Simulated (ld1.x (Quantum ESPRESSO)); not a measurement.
# A TM potential for beryllium, from input to tests

Do these settings give a usable potential? It is generated, then checked for transferability, scattering, ghosts and hardness.

Method: ld1.x (Quantum ESPRESSO) 7.5, LDA (PW92), scalar-relativistic.

### Step 1. Starting point

Typed settings, in words:

| Property | Result |
| --- | --- |
| element | beryllium (Be, Z = 4) |
| type | norm-conserving Troullier–Martins (Kleinman–Bylander form) |
| frozen core | none |
| valence charge | 4 |
| reference configuration | 1s2 2s2 2p0 |
| partial waves | 1s (bound): rc 0.55 bohr; 2p (bound, empty): rc 4.20 bohr; 3d channel at 0.25 Ry: rc 4.15 bohr |
| occupied shells without a wave | 2s |
| local potential | all-electron potential smoothed inside 2.30 bohr (lloc = -1) |
| core correction | not asked for |

The outer shells as boxes (Hund's rule for the drawing; the calculation is spin-unpolarised):

```
1s [↑↓]
2s [↑↓]
2p [  ][  ][  ]
```

The nodes and maxima of the atom's own shells, from an earlier all-electron run, set the scale for the radii.

All-electron outer shells of the reference configuration (LDA (PW92), scalar-relativistic, ld1.x):

```json
{"shell": "1s", "level (eV)": "-104.95", "outermost node (bohr)": "–", "outermost maximum (bohr)": "0.27"}
{"shell": "2s", "level (eV)": "-5.60", "outermost node (bohr)": "0.60", "outermost maximum (bohr)": "2.04"}
{"shell": "2p", "level (eV)": "-2.10", "outermost node (bohr)": "–", "outermost maximum (bohr)": "2.28"}
```

### Step 2. Generating the potential

Input file Be.in:

```
 &input
   title='Be', zed=4., rel=1, dft='PW', iswitch=3,
   config='[He] 2s2 2p0 3d-2',
   nld=3, rlderiv=4.55, eminld=-10.0, emaxld=5.0, deld=0.04
 /
 &inputp
   pseudotype=2, tm=.true., lloc=-1, rcloc=2.30,
   nlcc=.false.,
   file_pseudopw='Be.UPF', file_wfcaegen='ae.wfc', file_wfcncgen='nc.wfc', file_beta='beta', file_chi='chi'
 /
3
1S  1  0   2.00   0.00  0.55  0.55  0.0
2P  2  1   0.00   0.00  4.20  4.20  0.0
3D  3  2  -2.00   0.25  4.15  4.15  0.0
 &test
   configts(1)='1s2 2s2 2p0'
 /
```

Command:

```sh
ld1.x < Be.in > Be.out
```

The output, Be.out (without the banner and most projector matrices):

```text
     Program LD1 v.7.5
     --------------------------- All-electron run ----------------------------

     Be
     scalar relativistic calculation

     atomic number is  4.00
     dft =PW   lsd =0 sic =0 latt =0  beta=0.20 tr2=1.0E-14
     Exchange-correlation= PW
                           (   1   4   0   0   0   0   0)
     mesh =1041 r(mesh) = 100.85720 a.u. xmin = -7.00 dx = 0.01250
     1 Ry =  13.60569312 eV, c = 137.03599908

     n l     nl                  e(Ry)          e(Ha)          e(eV)
     1 0     1S 1( 2.00)        -7.7134        -3.8567      -104.9464
     2 0     2S 1( 2.00)        -0.4116        -0.2058        -5.6002
     2 1     2P 1( 0.00)        -0.1543        -0.0772        -2.1000

     final scf error:  6.9E-15 reached in  16 iterations

     Etot =     -28.898536 Ry,     -14.449268 Ha,    -393.184614 eV

     Ekin =      28.633560 Ry,      14.316780 Ha,     389.579430 eV
     Encl =     -66.735906 Ry,     -33.367953 Ha,    -907.988253 eV
     Eh   =      14.233125 Ry,       7.116562 Ha,     193.651525 eV
     Exc  =      -5.029315 Ry,      -2.514657 Ha,     -68.427316 eV

     normalization and overlap integrals

     s(1S/1S) =  1.000000  <r> =   0.4250  <r2> =    0.2465  r(max) =   0.2695
     s(2S/2S) =  1.000000  <r> =   2.6194  <r2> =    8.2549  r(max) =   2.0415
     s(2P/2P) =  1.000000  <r> =   3.1863  <r2> =   12.9353  r(max) =   2.2846

     ------------------------ End of All-electron run ------------------------

     --------------------- Generating NC pseudopotential ---------------------

      Generating local potential from pseudized AE potential:
      Matching radius rcloc =   2.3000

      Local pseudo, rcloc= 2.313 Estimated cut-off energy=     4.41 Ry

      Wfc   1S  rcut= 0.556  Using Troullier-Martins method

      Wfc   2P  rcut= 4.215  Using Troullier-Martins method

      Wfc   3D  rcut= 4.111  Using Troullier-Martins method

       Warning: n=1, l=0 expected 0 nodes, found 1
       Setting wfc to zero for this iteration
       (This warning will only be printed once per wavefunction)

     ------------------- End of pseudopotential generation -------------------

     [... the all-electron block is printed once more ...]


     Computing logarithmic derivative in   4.57211
     Computing logarithmic derivative in   4.57211
     Computing the partial wave expansion
     R is outside the sphere for l=    0 j= 0.00
     R is outside the sphere for l=    1 j= 0.00
     R is outside the sphere for l=    2 j= 0.00

     ---------------------- Testing the pseudopotential ----------------------

     Be
     scalar relativistic calculation

     atomic number is  4.00   valence charge is  4.00
     dft =PW   lsd =0 sic =0 latt =0  beta=0.20 tr2=1.0E-14
     mesh =1041 r(mesh) = 100.85720 xmin = -7.00 dx = 0.01250

     n l     nl             e AE (Ry)        e PS (Ry)    De AE-PS (Ry)
     1 0     1S   1( 2.00)       -7.71342       -7.71351        0.00009
     2 0     2S   1( 2.00)       -0.41161       -0.33200       -0.07961  !
     2 1     2P   1( 0.00)       -0.15435       -0.15435        0.00000

     eps = 3.9E-15  iter =  9

     Etot =     -28.898536 Ry,     -14.449268 Ha,    -393.184614 eV
     Etotps =   -27.921640 Ry,     -13.960820 Ha,    -379.893270 eV

     Ekin =      24.872644 Ry,      12.436322 Ha,     338.409558 eV
     Encl =     -27.253057 Ry,     -13.626529 Ha,    -370.796736 eV
     Ehrt =      13.339558 Ry,       6.669779 Ha,     181.493930 eV
     Ecxc =      -4.792969 Ry,      -2.396485 Ha,     -65.211668 eV
     Epseu=     -34.087815 Ry,     -17.043908 Ha,    -463.788354 eV

     ---------------------- End of pseudopotential test ----------------------
```

Run time: 2 s. Hardware: 1 thread of Intel Xeon 6975P-C, shared host. This counts the later configuration tests of the new file too.

All-electron and pseudo partial waves u(r) = r·R(r), from the program's wave files:

| r (bohr) | 1s AE | 1s PS |
| --- | --- | --- |
| 0.210 | 1.3428 | 1.3753 |
| 0.420 | 1.2397 | 1.2484 |
| 0.630 | 0.8869 | 0.8869 |
| 0.840 | 0.5766 | 0.5766 |
| 1.050 | 0.3575 | 0.3575 |
| 1.260 | 0.2159 | 0.2159 |
| 1.470 | 0.1282 | 0.1282 |
| 1.680 | 0.0752 | 0.0752 |
| 1.890 | 0.0438 | 0.0438 |
| 2.100 | 0.0253 | 0.0253 |
| 2.310 | 0.0145 | 0.0145 |
| 2.520 | 0.0083 | 0.0083 |
| 2.730 | 0.0047 | 0.0047 |
| 2.940 | 0.0027 | 0.0027 |
| 3.150 | 0.0015 | 0.0015 |
| 3.360 | 0.0009 | 0.0009 |
| 3.570 | 0.0005 | 0.0005 |
| 3.780 | 0.0003 | 0.0003 |
| 3.990 | 0.0002 | 0.0002 |
| 4.200 | 0.0001 | 0.0001 |
| 4.410 | 0.0000 | 0.0000 |
| 4.620 | 0.0000 | 0.0000 |
| 4.830 | 0.0000 | 0.0000 |
| 5.040 | 0.0000 | 0.0000 |
| 5.250 | 0.0000 | 0.0000 |
| 5.460 | 0.0000 | 0.0000 |

(Continued in part 2 of 2.)
